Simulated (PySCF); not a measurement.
# C₅H₅O₂P: runs on many settings, part 2 of 2

PySCF 2.14.0. Atoms count from 0.

**5. Shielding tensors: OPBE/pcSseg-1**

Job settings and geometry (Å):

```
{"job": {"kind": "nmr", "xc": "OPBE", "basis": "pcSseg-1", "pop": true, "scf": {"conv": 1e-06, "level_shift": 0.3}}, "charge": 0, "multiplicity": 1}
C     -2.393150     0.121816    -0.310792
C     -0.917192     0.036395    -0.111163
C     -0.299043    -0.857356     0.710480
O      1.026122    -0.793961     0.769568
C      1.496855     0.186189    -0.033467
C      2.916869     0.410241    -0.104507
O      3.427579     1.261074    -0.795768
P      0.287000     1.076454    -0.902770
H     -2.903068    -0.628213     0.289407
H     -2.759769     1.106841    -0.026514
H     -2.645843    -0.036141    -1.358011
H     -0.756872    -1.615528     1.323072
H      3.516124    -0.267326     0.532736
```

With the program's defaults for keys left out, this is: GIAO OPBE/pcSseg-1 NMR shielding, non-relativistic, gas phase.

The program printed:

```text
final grid: 117248 points
cycle   1  E = -684.8663294338  dE =  1.378e+00  |g| = 9.699e-01  |ddm| = 3.540e+00
cycle   2  E = -684.6853050784  dE =  1.810e-01  |g| = 1.473e+00  |ddm| = 2.312e+00
cycle   3  E = -685.0166548630  dE = -3.313e-01  |g| = 5.234e-01  |ddm| = 7.313e-01
cycle   4  E = -685.0690706609  dE = -5.242e-02  |g| = 1.586e-01  |ddm| = 4.880e-01
cycle   5  E = -685.0752222246  dE = -6.152e-03  |g| = 3.024e-02  |ddm| = 1.974e-01
cycle   6  E = -685.0755306035  dE = -3.084e-04  |g| = 1.471e-02  |ddm| = 4.254e-02
cycle   7  E = -685.0755995569  dE = -6.895e-05  |g| = 6.360e-03  |ddm| = 1.760e-02
cycle   8  E = -685.0756102891  dE = -1.073e-05  |g| = 2.122e-03  |ddm| = 8.240e-03
cycle   9  E = -685.0756123101  dE = -2.021e-06  |g| = 8.880e-04  |ddm| = 4.548e-03
cycle  10  E = -685.0756127732  dE = -4.632e-07  |g| = 4.049e-04  |ddm| = 2.612e-03
level shift removed, Fock matrix diagonalised once more
converged SCF energy = -685.0756127732

GIAO shielding tensors (ppm)
atom      isotropic    diamagn.    paramagn.     s11        s22        s33       span
  0 C      171.060     244.254     -73.194    156.370    168.750    188.060     31.690
  1 C       41.137     270.793    -229.656    -58.300     30.995    150.715    209.016
  2 C       41.456     253.343    -211.887    -34.494     65.980     92.881    127.375
  3 O      -10.500     397.780    -408.279   -238.709    -10.933    218.144    456.853
  4 C        1.210     268.582    -267.372   -107.963     35.291     76.301    184.264
  5 C       14.704     242.350    -227.647    -64.475     14.402     94.184    158.658
  6 O     -270.880     395.426    -666.306   -832.415   -344.614    364.387   1196.802
  7 P      159.650     970.373    -810.723    -82.050     75.920    485.080    567.129
  8 H       29.273      28.790       0.483     24.362     28.379     35.078     10.717
  9 H       28.927      27.979       0.948     24.289     27.414     35.076     10.786
 10 H       28.926      27.979       0.948     24.285     27.420     35.073     10.789
 11 H       23.706      32.619      -8.913     20.664     23.788     26.666      6.003
 12 H       21.524      25.762      -4.238     19.083     21.654     23.837      4.754
```

Run time: 39 s. Hardware: 1 thread of Intel Xeon at 2.70GHz, shared host; peak memory 0.71 GiB.

Shifts follow as δ = σ(reference) − σ, with reference shieldings (ppm) from runs at the same level and on the same kind of geometry: 1H TMS 31.67, 13C TMS 187.5, 17O H2O 333.6, 31P PH3 614.8. The references are single molecules in the gas phase, so shifts against H2O, NH3 or PH3 are not on the usual liquid scales. Atoms listed in one row are averaged.

```
      atoms                                          environment  σ (ppm)  δ (ppm)
         C4  substituted aromatic carbon next to the ring oxygen      1.2    186.3
         C5                             aldehyde carbonyl carbon     14.7    172.8
         C1                          substituted aromatic carbon     41.1    146.4
         C2                  aromatic CH next to the ring oxygen     41.5    146.0
         C0                    methyl carbon on an aromatic ring    171.1     16.4
        H12              hydrogen on an aldehyde carbonyl carbon    21.52    10.15
        H11   hydrogen on an aromatic CH next to the ring oxygen    23.71     7.97
H8, H9, H10      hydrogen on a methyl carbon on an aromatic ring    29.04     2.63
         O6                                      aldehyde oxygen   -270.9    604.5
         O3                                 aromatic ring oxygen    -10.5    344.1
         P7       phosphorus bonded to 2 C, in a 5-membered ring    159.7    455.2
```

The run also stored atomic charges by several schemes (e):

```
atoms  Mulliken    IAO  Hirshfeld  ESP fit
   C0     -0.14  -0.44      -0.11    -0.59
   C1     -0.70  -0.23      -0.07     0.20
   C2      0.33   0.02       0.02    -0.16
   O3     -0.31  -0.17      -0.02    -0.13
   C4     -0.22  -0.12      -0.02     0.04
   C5      0.30   0.20       0.08     0.37
   O6     -0.34  -0.38      -0.21    -0.40
   P7      0.53   0.34       0.08    -0.07
```

Mayer bond orders: C0–C1 1.06, C1–C2 1.49, C2–O3 1.12, O3–C4 1.00, C4–C5 1.04, C5–O6 1.95, C4–P7 1.37, P7–C1 1.15.

Ring of atoms C1, C2, O3, C4, P7: NICS(0) -10.2, NICS(1) -10.4, NICS(1)zz -23.2 ppm.

**6. Shielding tensors: B97-D/STO-3G**

The job, as its differences from that of step 5:

```diff
@@ -1,2 +1,2 @@
-{"job": {"kind": "nmr", "xc": "OPBE", "basis": "pcSseg-1", "pop": true, "scf": {"conv": 1e-06, "level_shift": 0.3}}, "charge": 0, "multiplicity": 1}
+{"job": {"kind": "nmr", "xc": "B97-D", "basis": "STO-3G", "pop": false, "grid": 1}, "charge": 0, "multiplicity": 1}
 C     -2.393150     0.121816    -0.310792
```

With the program's defaults for keys left out, this is: GIAO B97-D/STO-3G NMR shielding, non-relativistic, gas phase.

The program printed:

```text
final grid: 55032 points
cycle   1  E = -676.6959858870  dE =  1.428e+00  |g| = 6.943e-01  |ddm| = 5.308e+00
cycle   2  E = -673.7811287587  dE =  2.915e+00  |g| = 2.348e+00  |ddm| = 4.362e+00
cycle   3  E = -676.7705554970  dE = -2.989e+00  |g| = 5.370e-01  |ddm| = 4.102e+00
cycle   4  E = -676.8715053234  dE = -1.009e-01  |g| = 1.035e-01  |ddm| = 8.312e-01
cycle   5  E = -676.8574601985  dE =  1.405e-02  |g| = 2.120e-01  |ddm| = 5.775e-01
cycle   6  E = -676.8758661396  dE = -1.841e-02  |g| = 3.968e-02  |ddm| = 4.098e-01
cycle   7  E = -676.8763976693  dE = -5.315e-04  |g| = 8.657e-03  |ddm| = 6.697e-02
cycle   8  E = -676.8764154435  dE = -1.777e-05  |g| = 4.475e-03  |ddm| = 1.942e-02
cycle   9  E = -676.8764240724  dE = -8.629e-06  |g| = 9.664e-04  |ddm| = 9.525e-03
cycle  10  E = -676.8764241709  dE = -9.849e-08  |g| = 7.686e-04  |ddm| = 2.687e-03
cycle  11  E = -676.8764243851  dE = -2.143e-07  |g| = 2.809e-04  |ddm| = 1.680e-03
cycle  12  E = -676.8764244115  dE = -2.636e-08  |g| = 4.037e-05  |ddm| = 3.874e-04
cycle  13  E = -676.8764244122  dE = -7.331e-10  |g| = 3.081e-06  |ddm| = 7.922e-05
converged SCF energy = -676.8764244122

GIAO shielding tensors (ppm)
atom      isotropic    diamagn.    paramagn.     s11        s22        s33       span
  0 C      209.902     243.595     -33.693    200.941    206.598    222.166     21.225
  1 C      106.318     259.197    -152.878     20.219    103.079    195.657    175.439
  2 C      118.433     259.051    -140.618     66.691    133.927    154.682     87.991
  3 O      132.266     378.490    -246.223   -100.828    173.734    323.894    424.722
  4 C       80.132     261.631    -181.498     -6.855    103.487    143.765    150.620
  5 C      114.114     254.510    -140.396     32.930    139.051    170.361    137.431
  6 O     -215.868     380.691    -596.559   -925.458   -188.241    466.095   1391.553
  7 P      277.221     958.109    -680.888     -7.848    242.452    597.057    604.905
  8 H       30.967      30.107       0.859     25.323     29.484     38.093     12.770
  9 H       31.081      29.742       1.339     26.267     28.801     38.175     11.907
 10 H       31.081      29.741       1.340     26.264     28.806     38.173     11.910
 11 H       25.963      32.567      -6.604     22.788     25.426     29.674      6.886
 12 H       23.112      28.527      -5.415     20.184     22.515     26.636      6.452
```

Wall time 7.5 s (1 thread of Intel Xeon at 2.70GHz, shared host); peak memory 0.57 GiB.

Key values: δ C4 149.9, C1 123.7, C5 115.9, C2 111.6, H12 9.99, H11 7.14 ppm.

**7. Comparing the runs: NMR shifts**

Shifts (ppm) of some atoms, chosen among heavy atoms and hydrogens apart, means over like atoms, with basis size and wall time:

```
          run     C4     C5     C2   H11    H8     O6     O3  functions   time
OPBE/pcSseg-1  186.3  172.8  146.0  7.97  2.63  604.5  344.1        168   39 s
 B97-D/STO-3G  149.9  115.9  111.6  7.14  2.06  547.2  199.1         49  7.5 s
```

**8. Summary of results**

What follows sums up all 2 parts.

```
                                                              quantity                                            value
                                          largest coupling (PBE0/MINI)                         1J(C,P) C4–P7, -107.2 Hz
                                13C shifts against TMS (OPBE/pcSseg-1)             186.3, 172.8, 146.4, 146.0, 16.4 ppm
1H shifts against TMS (OPBE/pcSseg-1, means over atoms taken as alike)                            10.15, 7.97, 2.63 ppm
                                17O shifts against H2O (OPBE/pcSseg-1)                                 604.5, 344.1 ppm
                                31P shifts against PH3 (OPBE/pcSseg-1)                                        455.2 ppm
                                              range of the shift of O3                               199.1 to 344.1 ppm
                                         property runs in this session  5, of which 0 failed and 4 gave unsound results
```

Single values in the summary come from the first run of each kind that ended normally (OPBE/pcSseg-1; PBE0/MINI), which need not be the best level. A minimal basis gives no usable values, so read them as a test of settings alone. Of the pairs computed at PBE0/MINI, C4–P7 couples most strongly (-107.2 Hz; Fermi contact -77.9 Hz). Couplings across rotatable bonds belong to this one conformer; where others are populated, the observed values are averages. H12 (hydrogen on an aldehyde carbonyl carbon) lies farthest downfield among hydrogen, at 10.15 ppm; the C=O anisotropy and electron withdrawal place aldehyde protons far downfield. At OPBE/pcSseg-1: The widest tensor belongs to O6: span 1197 ppm, with a paramagnetic part of -666 ppm. NICS(1)zz of -23 ppm above the planar ring from C1 marks a diatropic (aromatic) ring current. In ppm, O3 moves most: its shift spreads over 145.1 ppm, from 199.1 (B97-D/STO-3G) to 344.1 (OPBE/pcSseg-1). A minimal basis is unusable for shieldings, so that end is no result. Couplings from bases without tight functions are rough.
